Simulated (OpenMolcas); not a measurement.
# Pt⁶⁺ among point charges: CASSCF and CASPT2 levels and susceptibility, part 2 of 2

How does a field of 4 point charges split the states of Pt⁶⁺, and what χT follows?

OpenMolcas 26.06; ANO-RCC-VDZP, DKH2, active space 4 electrons in 5 orbitals (5d), orbitals: per spin and parity. Surroundings: 4 point charges of -2 e arranged as a tetrahedron (Td), 1.87 Å from the ion. The steps go on from the part before.

## 7. CASPT2: IPEA 0.25, imaginary shift 0.1 (closed shells correlated: 4f 5s 5p)

The input, a.inp:

```
>>> COPY JOB001 $Project.JobIph
&CASPT2
Multistate=5 1 2 3 4 5
NoMult
Frozen=23
IPEA=0.25
Imaginary=0.1
MaxIter=60
WThr=0.0 0.3 0.05
PrWF=0.5
NoMix
>>> COPY JOB002 $Project.JobIph
&CASPT2
Multistate=45 1 2 3 4 5 6 7 8 9 10 11 12 13 14 15 16 17 18 19 20 21 22
23 24 25 26 27 28 29 30 31 32 33 34 35 36 37 38 39 40 41 42 43 44 45
NoMult
Frozen=23
IPEA=0.25
Imaginary=0.1
MaxIter=60
WThr=0.0 0.3 0.05
PrWF=0.5
NoMix
>>> COPY JOB003 $Project.JobIph
&CASPT2
Multistate=50 1 2 3 4 5 6 7 8 9 10 11 12 13 14 15 16 17 18 19 20 21 22
23 24 25 26 27 28 29 30 31 32 33 34 35 36 37 38 39 40 41 42 43 44 45 46
47 48 49 50
NoMult
Frozen=23
IPEA=0.25
Imaginary=0.1
MaxIter=60
WThr=0.0 0.3 0.05
PrWF=0.5
NoMix
```

Standard output:

```text
Orbital specifications:
      -----------------------

      Symmetry species                           1
                                                 a
      Frozen orbitals                           23
      Inactive orbitals                         11
      Active orbitals                            5
      Secondary orbitals                        20
      Deleted orbitals                           0
      Number of basis functions                 59
Type of calculation                        SS-CASPT2
      Fock operator                              state-specific
      IPEA shift                                 0.25
      Real shift                                 0.00
      Imaginary shift                            0.10
      The input orbitals will be transformed to quasi-canonical
Reference energy:      -18401.1026387015
      E2 (Non-variational):      -0.2065216591
      Shift correction:          -0.0000604751
      E2 (Variational):          -0.2065821342
      Total energy:          -18401.3092208357
      Residual norm:              0.0000008390
      Reference weight:           0.96737
      Contributions to the CASPT2 correlation energy
      Active & Virtual Only:         -0.0208465295
      One Inactive Excited:          -0.0891131902
      Two Inactive Excited:          -0.0965619394
Reference energy:      -18401.1026387015
      E2 (Non-variational):      -0.2065471697
      Shift correction:          -0.0000605095
      E2 (Variational):          -0.2066076792
      Total energy:          -18401.3092463807
      Residual norm:              0.0000008393
      Reference weight:           0.96736
      Contributions to the CASPT2 correlation energy
      Active & Virtual Only:         -0.0208509796
      One Inactive Excited:          -0.0891338131
      Two Inactive Excited:          -0.0965623770
::    CASPT2 Root  1     Total energy: -18401.30922084
::    CASPT2 Root  2     Total energy: -18401.30924638
::    CASPT2 Root  3     Total energy: -18401.30925762
::    CASPT2 Root  4     Total energy: -18401.29302503
::    CASPT2 Root  5     Total energy: -18401.29299397
Orbital specifications:
      -----------------------

      Symmetry species                           1
                                                 a
      Frozen orbitals                           23
      Inactive orbitals                         11
      Active orbitals                            5
      Secondary orbitals                        20
      Deleted orbitals                           0
      Number of basis functions                 59
Type of calculation                        SS-CASPT2
      Fock operator                              state-specific
      IPEA shift                                 0.25
      Real shift                                 0.00
      Imaginary shift                            0.10
      The input orbitals will be transformed to quasi-canonical
Reference energy:      -18401.0157083743
      E2 (Non-variational):      -0.2088351359
      Shift correction:          -0.0000647207
      E2 (Variational):          -0.2088998566
      Total energy:          -18401.2246082309
      Residual norm:              0.0000003160
      Reference weight:           0.96678
      Contributions to the CASPT2 correlation energy
      Active & Virtual Only:         -0.0219438830
      One Inactive Excited:          -0.0899602297
      Two Inactive Excited:          -0.0969310231
Reference energy:      -18401.0157083743
      E2 (Non-variational):      -0.2086172930
      Shift correction:          -0.0000642555
      E2 (Variational):          -0.2086815485
      Total energy:          -18401.2243899228
      Residual norm:              0.0000003085
      Reference weight:           0.96688
      Contributions to the CASPT2 correlation energy
      Active & Virtual Only:         -0.0218647994
      One Inactive Excited:          -0.0898541529
      Two Inactive Excited:          -0.0968983406
::    CASPT2 Root  1     Total energy: -18401.22460823
::    CASPT2 Root  2     Total energy: -18401.22438992
::    CASPT2 Root  3     Total energy: -18401.22408338
::    CASPT2 Root  4     Total energy: -18401.21754828
::    CASPT2 Root  5     Total energy: -18401.21739312
::    CASPT2 Root  6     Total energy: -18401.21753011
::    CASPT2 Root  7     Total energy: -18401.21287753
::    CASPT2 Root  8     Total energy: -18401.21340487
::    CASPT2 Root  9     Total energy: -18401.21352025
::    CASPT2 Root 10     Total energy: -18401.20634913
::    CASPT2 Root 11     Total energy: -18401.20605405
::    CASPT2 Root 12     Total energy: -18401.20472364
::    CASPT2 Root 13     Total energy: -18401.20472481
::    CASPT2 Root 14     Total energy: -18401.20470706
::    CASPT2 Root 15     Total energy: -18401.20622165
::    CASPT2 Root 16     Total energy: -18401.20643201
::    CASPT2 Root 17     Total energy: -18401.20647443
::    CASPT2 Root 18     Total energy: -18401.19449465
::    CASPT2 Root 19     Total energy: -18401.19447616
::    CASPT2 Root 20     Total energy: -18401.19450435
::    CASPT2 Root 21     Total energy: -18401.19567720
::    CASPT2 Root 22     Total energy: -18401.19539040
::    CASPT2 Root 23     Total energy: -18401.19536844
::    CASPT2 Root 24     Total energy: -18401.19537642
::    CASPT2 Root 25     Total energy: -18401.18979556
::    CASPT2 Root 26     Total energy: -18401.18998160
::    CASPT2 Root 27     Total energy: -18401.18232069
::    CASPT2 Root 28     Total energy: -18401.17829036
::    CASPT2 Root 29     Total energy: -18401.17824057
::    CASPT2 Root 30     Total energy: -18401.17832017
Orbital specifications:
      -----------------------

      Symmetry species                           1
                                                 a
      Frozen orbitals                           23
      Inactive orbitals                         11
      Active orbitals                            5
      Secondary orbitals                        20
      Deleted orbitals                           0
      Number of basis functions                 59
Type of calculation                        SS-CASPT2
      Fock operator                              state-specific
      IPEA shift                                 0.25
      Real shift                                 0.00
      Imaginary shift                            0.10
      The input orbitals will be transformed to quasi-canonical
Reference energy:      -18400.9816769031
      E2 (Non-variational):      -0.2083034075
      Shift correction:          -0.0000581205
      E2 (Variational):          -0.2083615280
      Total energy:          -18401.1900384311
      Residual norm:              0.0000001293
      Reference weight:           0.96784
      Contributions to the CASPT2 correlation energy
      Active & Virtual Only:         -0.0213708902
      One Inactive Excited:          -0.0899109126
      Two Inactive Excited:          -0.0970216047
Reference energy:      -18400.9712405338
      E2 (Non-variational):      -0.2105170293
      Shift correction:          -0.0000623216
      E2 (Variational):          -0.2105793508
      Total energy:          -18401.1818198847
      Residual norm:              0.0000002012
      Reference weight:           0.96668
      Contributions to the CASPT2 correlation energy
      Active & Virtual Only:         -0.0208481024
      One Inactive Excited:          -0.0940720798
      Two Inactive Excited:          -0.0955968471
::    CASPT2 Root  1     Total energy: -18401.19003843
::    CASPT2 Root  2     Total energy: -18401.18181988
::    CASPT2 Root  3     Total energy: -18401.18131730
::    CASPT2 Root  4     Total energy: -18401.18191387
::    CASPT2 Root  5     Total energy: -18401.17146268
::    CASPT2 Root  6     Total energy: -18401.17130026
::    CASPT2 Root  7     Total energy: -18401.17125219
::    CASPT2 Root  8     Total energy: -18401.16707749
::    CASPT2 Root  9     Total energy: -18401.16707847
::    CASPT2 Root 10     Total energy: -18401.16581759
::    CASPT2 Root 11     Total energy: -18401.15897539
::    CASPT2 Root 12     Total energy: -18401.15940133
::    CASPT2 Root 13     Total energy: -18401.15928679
::    CASPT2 Root 14     Total energy: -18401.15939310
::    CASPT2 Root 15     Total energy: -18401.16132379
::    CASPT2 Root 16     Total energy: -18401.16140310
::    CASPT2 Root 17     Total energy: -18401.16130179
::    CASPT2 Root 18     Total energy: -18401.15177324
::    CASPT2 Root 19     Total energy: -18401.15162447
::    CASPT2 Root 20     Total energy: -18401.14870442
::    CASPT2 Root 21     Total energy: -18401.14876655
::    CASPT2 Root 22     Total energy: -18401.14872879
::    CASPT2 Root 23     Total energy: -18401.13972584
::    CASPT2 Root 24     Total energy: -18401.13974445
::    CASPT2 Root 25     Total energy: -18401.13967814
::    CASPT2 Root 26     Total energy: -18401.14107259
::    CASPT2 Root 27     Total energy: -18401.12217798
::    CASPT2 Root 28     Total energy: -18401.12231918
::    CASPT2 Root 29     Total energy: -18401.11207164
::    CASPT2 Root 30     Total energy: -18401.10698381
```

This run took 18 s in all on 1 thread of Arm Neoverse V2, shared host.

SS-CASPT2: lowest energy less the reference's lowest, -0.2066 hartree; reference weights 0.958 to 0.968.

Spin-free states, with their symmetry labels:

```csv
state,degeneracy,E (cm-1),free-ion L (%)
5T2,3,0,D (100)
5E,2,3563,D (100)
3T1,3,18629,H (72)
3T2,3,20137,H (86)
3T1,3,21064,H (69)
3T1,3,22576,P (66)
3E,2,22615,H (92)
3T2,3,22940,G (65)
3A2,1,24925,F (100)
3T2,3,24990,F (64)
3T1,3,25185,F (41)
1A1,1,26162,I (54)
3E,2,26195,G (91)
3A1,1,27856,G (100)
1T1,3,27996,I (72)
3T1,3,28742,G (58)
1T2,3,30266,I (97)
3T2,3,30547,D (96)
1E,2,31201,G (57)
1A1,1,31478,I (44)
1T1,3,32460,G (71)
3E,2,32692,D (97)
1T2,3,32895,I (85)
1A2,1,32980,I (99)
```

With spin-orbit coupling:

```tsv
E (cm-1)	Degeneracy	Label	2S+1
0	1	A1	5
7910	3	T1	5
13530	3	T2	5
14590	2	E	5
17630	3	T1	5
18500	3	T2	5
20030	1	A2	5
20750	2	E	5
20870	1	A1	5
20950	3	T2	5
20990	3	T1	5
27260	1	A1	5
30320	3	T1	3
30350	2	E	3
30900	3	T2	3
31420	1	A1	3
33310	1	A2	3
34850	3	T2	3
35540	3	T1	3
36030	3	T2	3
36390	2	E	3
36930	3	T1	3
38140	3	T2	3
38390	3	T1	3
```

Powder χT (cm³ K/mol): 0.00 at 2 K, 0.00 at 5 K, 0.00 at 10 K, 0.00 at 20 K, 0.00 at 50 K, 0.01 at 100 K, 0.01 at 150 K, 0.02 at 200 K, 0.02 at 250 K, 0.03 at 300 K.

## 8. The methods side by side

A. CASSCF
B. SS-CASPT2, IPEA 0.25, imaginary shift 0.1 (closed shells correlated: 4f 5s 5p)

```csv
method,ground state,first state of that spin (cm-1),first gap with spin-orbit (cm-1),χT at 300 K
A,5T2,5E 3342,7450.2,0.03
B,5T2,5E 3563,7906.3,0.03
```

## 9. Summary of results

This closing draws on all 2 parts.

| quantity | value |
| --- | --- |
| method | SS-CASPT2, IPEA 0.25, imaginary shift 0.1 (closed shells correlated: 4f 5s 5p) |
| spin-free ground state | 5T2, 3-fold in its orbital part |
| first state of the same spin within the active space | 5E at 3560 cm⁻¹ |
| lowest level | 1-fold A1 |
| next level | 7906.3 cm⁻¹ |
| χT at 300 K | 0.03 cm³ K/mol |
| effective moment at 300 K | 0.48 μB |

Cost by method:

```csv
method,time of its own steps,time with the reference
A. CASSCF,22 s,22 s
"B. SS-CASPT2, IPEA 0.25, imaginary shift 0.1, +4f 5s 5p",18 s,41 s
```

Times are of one thread on a shared host.

What this shows: The spin-free ground state (5T2) comes to 100 % from free-ion D terms and keeps the highest spin of the shell. χT at 300 K is 0.03, against 3.01 cm³ K/mol for the spin alone, so spin-orbit coupling lowers it. An active space of the d shell alone favours high spin; real ions in strong fields can be low spin. CASPT2 does not keep the components of a term degenerate, and the means are used. The field of point charges can differ much from that of real complexes. This is an electrostatic model: the charges have no orbitals.
